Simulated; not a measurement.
# C5H11N (cyclopentylamine): wB97M-V/6-31G(d) (spherical functions)

Aim: the electronic atomisation energy of C5H11N (cyclopentylamine) at wB97M-V/6-31G* (spherical functions), from 4 runs. 

The results are computed with an electronic-structure code.

39 further runs of the same task are left out: 39 set aside as unsound or not needed. Runs told in other sessions of the task aren't counted.

**1. Starting point**

C5H11N has 17 atoms, charge 0, and is taken as a singlet. As SMILES, `NC1CCCC1`. Geometry: relaxed at PBE0-D4/def2-TZVP. This is one conformer, not always the lowest.

Some bond lengths: N1–C2 1.449 Å, C2–C3 1.530 Å, C3–C4 1.525 Å, C4–C5 1.547 Å, C2–C6 1.526 Å, C5–C6 1.536 Å, N1–H7 1.013 Å, N1–H8 1.014 Å, C2–H9 1.098 Å, C3–H10 1.097 Å, C3–H11 1.093 Å, C4–H12 1.094 Å, C4–H13 1.092 Å, C5–H14 1.092 Å, C5–H15 1.092 Å, C6–H16 1.096 Å. Some angles: N1–C2–C3 118.3°, N1–C2–C6 112.2°, C3–C2–C6 102.3°, C2–C3–C4 103.5°, C3–C4–C5 105.0°, C4–C5–C6 105.9°, C2–C6–C5 105.5°, N1–C2–H9 107.1°, C3–C2–H9 108.0°, C6–C2–H9 108.5°.

**2. The energy at wB97M-V/6-31G(d) (spherical functions)**

molecule.yaml

```yaml
basis:
  gaussian:
    orbitals: 6-31G_st_-spherical.json
crystal:
  periodic: [false, false, false]
  atoms:
    - {symbol: N, position_ang: [0.078430, -1.999880, 1.073150]}
    - {symbol: C, position_ang: [0.284580, -0.628120, 0.655630]}
    - {symbol: C, position_ang: [0.798810, -0.371370, -0.762480]}
    - {symbol: C, position_ang: [0.561930, 1.121590, -0.962150]}
    - {symbol: C, position_ang: [-0.726990, 1.432220, -0.165450]}
    - {symbol: C, position_ang: [-1.006610, 0.184610, 0.686010]}
    - {symbol: H, position_ang: [0.946390, -2.520460, 1.038300]}
    - {symbol: H, position_ang: [-0.568200, -2.461000, 0.442180]}
    - {symbol: H, position_ang: [0.996070, -0.178700, 1.361310]}
    - {symbol: H, position_ang: [0.191390, -0.957200, -1.464080]}
    - {symbol: H, position_ang: [1.841340, -0.669270, -0.902090]}
    - {symbol: H, position_ang: [1.402910, 1.685630, -0.548810]}
    - {symbol: H, position_ang: [0.483790, 1.402360, -2.014090]}
    - {symbol: H, position_ang: [-1.564690, 1.649430, -0.831030]}
    - {symbol: H, position_ang: [-0.591440, 2.317620, 0.459040]}
    - {symbol: H, position_ang: [-1.800200, -0.419720, 0.231070]}
    - {symbol: H, position_ang: [-1.327510, 0.412290, 1.703480]}
accuracy: high
hamiltonian:
  xc: {name: wB97M-V}
output: {orbitals: {seedname: orbitals}}
```

The basis set 6-31G* is read from a file made from the Basis Set Exchange's data (not shown).

Command:

```console
dft run molecule.yaml --threads 1 --pin off --max-ram 3480MiB --events-out events.jsonl --progress --plain --runs-dir runs
```

Output:

```text
Warning: RAYON_NUM_THREADS=1 ignored (pool sized by the plan → 1); use --threads N
Functional definition: wB97M-V
  name "wB97M-V"
  parameter omega = 0.3/bohr
  parameter cx = 0.15
  parameter cx01 = 1.007
  parameter cx10 = 0.259
  parameter css00 = 0.443
  parameter css04 = -1.437
  parameter css10 = -4.535
  parameter css20 = -3.390
  parameter css43 = 4.278
  parameter cos00 = 1.000
  parameter cos10 = 1.358
  parameter cos20 = 2.924
  parameter cos21 = -8.812
  parameter cos60 = -1.390
  parameter cos61 = 9.142
  parameter b = 6.0
  parameter c = 0.01
  gx(w, u) = 1 - cx + cx01*u + cx10*w
  gss(w, u) = css00 + css04*u^4 + css10*w + css20*w^2 + css43*w^4*u^3
  gos(w, u) = cos00 + cos10*w + (cos20 + cos21*u)*w^2 + (cos60 + cos61*u)*w^6
  exchange = spin_sum(e_x_unif_sr(omega)*gx(b97_w, b97_u_x)) + cx*exact_x_sr(omega) + exact_x_lr(omega)
  correlation = spin_sum(e_c_pw_mod_same_spin*gss(b97_w, b97_u_same))
      + integral(e_c_pw_mod_opposite_spin*gos(b97_w_opposite, b97_u_opposite)) + vv10(b, c)
2794 factors; integrals over basis functions are off by at most 3.3e-9 eV
437 factors; integrals over basis functions are off by at most 1.5e-9 eV
mean field evaluation 1: about -6845.9596 eV, gradient 4.5e1 eV
mean field evaluation 2: about -6847.9496 eV, gradient 3.5e1 eV
mean field evaluation 4: about -6850.4989 eV, gradient 8.4e-1 eV
mean field evaluation 8: about -6850.7675 eV, gradient 7.5e-2 eV
mean field evaluation 16: about -6850.7675 eV, gradient 2.8e-5 eV
mean field -6850.76751363 eV, -251.7610625090 hartree, gradient 6.3e-8 eV, S^2 0.000000; 0 other end points of the search recorded, 0 dependent functions left out
reference -6850.76751735 eV, -251.7610626456 hartree; 24, 24 occupied and 82, 82 virtual orbitals, 2794 factors
Total energy: -6850.76751735 eV, -251.7610626456 hartree
```

Run time: 2.4 min. Hardware: 1 thread of Arm Neoverse V2, shared host; peak memory 0.86 GiB.

**3. The C atom**

input.yaml

```yaml
crystal:
  periodic: [false, false, false]
  atoms:
    - {symbol: C, position_ang: [0.000000, 0.000000, 0.000000]}
basis:
  gaussian:
    orbitals: 6-31G_st_-spherical.json
accuracy: high
hamiltonian:
  xc: {name: wB97M-V}
magnetization:
  spin_polarized: true
  initial_magnetization: 2
```

The basis set 6-31G* is read from a file made from the Basis Set Exchange's data (not shown).

Command:

```console
dft run input.yaml --threads 1 --pin off --max-ram 3480MiB --events-out events.jsonl --progress --plain --runs-dir runs
```

Output:

```text
Warning: RAYON_NUM_THREADS=1 ignored (pool sized by the plan → 1); use --threads N
[... 19 set-up lines as earlier in the session ...]
  gx(w, u) = 1 - cx + cx01*u + cx10*w
  gss(w, u) = css00 + css04*u^4 + css10*w + css20*w^2 + css43*w^4*u^3
  gos(w, u) = cos00 + cos10*w + (cos20 + cos21*u)*w^2 + (cos60 + cos61*u)*w^6
[... 2 set-up lines as earlier in the session ...]
      + integral(e_c_pw_mod_opposite_spin*gos(b97_w_opposite, b97_u_opposite)) + vv10(b, c)
96 factors; integrals over basis functions are off by at most 1.1e-9 eV
55 factors; integrals over basis functions are off by at most 1.7e-9 eV
mean field evaluation 1: about -1029.3819 eV, gradient 2.4e0 eV
mean field evaluation 2: about -1029.4177 eV, gradient 4.7e-1 eV
mean field evaluation 4: about -1029.4212 eV, gradient 7.2e-2 eV
mean field evaluation 8: about -1029.4213 eV, gradient 4.6e-5 eV
mean field -1029.42127305 eV, -37.8305340177 hartree, gradient 5.1e-8 eV, S^2 2.001150; 0 other end points of the search recorded, 0 dependent functions left out
reference -1029.42127462 eV, -37.8305340753 hartree; 4, 2 occupied and 10, 12 virtual orbitals, 96 factors
Total energy: -1029.42127462 eV, -37.8305340753 hartree
```

It took 1.7 s on 1 thread of Arm Neoverse V2, shared host; peak memory 0.15 GiB.

**4. The H atom at the same level**

run.yaml

```yaml
crystal:
  periodic: [false, false, false]
  atoms:
    - symbol: H
      position_ang: [0.000000, 0.000000, 0.000000]
basis:
  gaussian:
    orbitals: "6-31G*"
total_charge: 0
magnetization:
  spin_polarized: true
  initial_magnetization: 1
hamiltonian:
  xc: {name: wB97M-V}
accuracy: high
```

Run the same way, it converges to -0.49108 Eh (log not shown).

**5. The N atom**

molecule.yaml

```yaml
crystal:
  periodic: [false, false, false]
  atoms:
    - symbol: "N"
      position_ang: [0.000000, 0.000000, 0.000000]
basis:
  gaussian:
    orbitals: 6-31G_st_-spherical.json
accuracy: high
hamiltonian:
  xc: {name: wB97M-V}
magnetization:
  spin_polarized: true
  initial_magnetization: 3
```

The basis set 6-31G* is read from a file made from the Basis Set Exchange's data (not shown).

Run the same way, it converges to -54.57154 Eh (log not shown).

**6. Results**

Level: wB97M-V/6-31G* (spherical functions).

| quantity | value |
| --- | --- |
| molecule: total energy | -251.76106 Eh |
| molecule: HOMO energy | -8.71 eV |
| molecule: LUMO energy | 4.47 eV |
| molecule: HOMO–LUMO gap | 13.18 eV |
| C atom: total energy | -37.83053 Eh |
| C atom: ⟨S²⟩ | 2.001 |
| H atom: total energy | -0.49108 Eh |
| H atom: ⟨S²⟩ | 0.750 |
| N atom: total energy | -54.57154 Eh |
| N atom: ⟨S²⟩ | 3.752 |
| electronic atomisation energy | 71.701 eV |

Taking the molecule apart into free atoms costs 71.70 eV (1653 kcal/mol), before zero-point energy and without spin-orbit coupling.
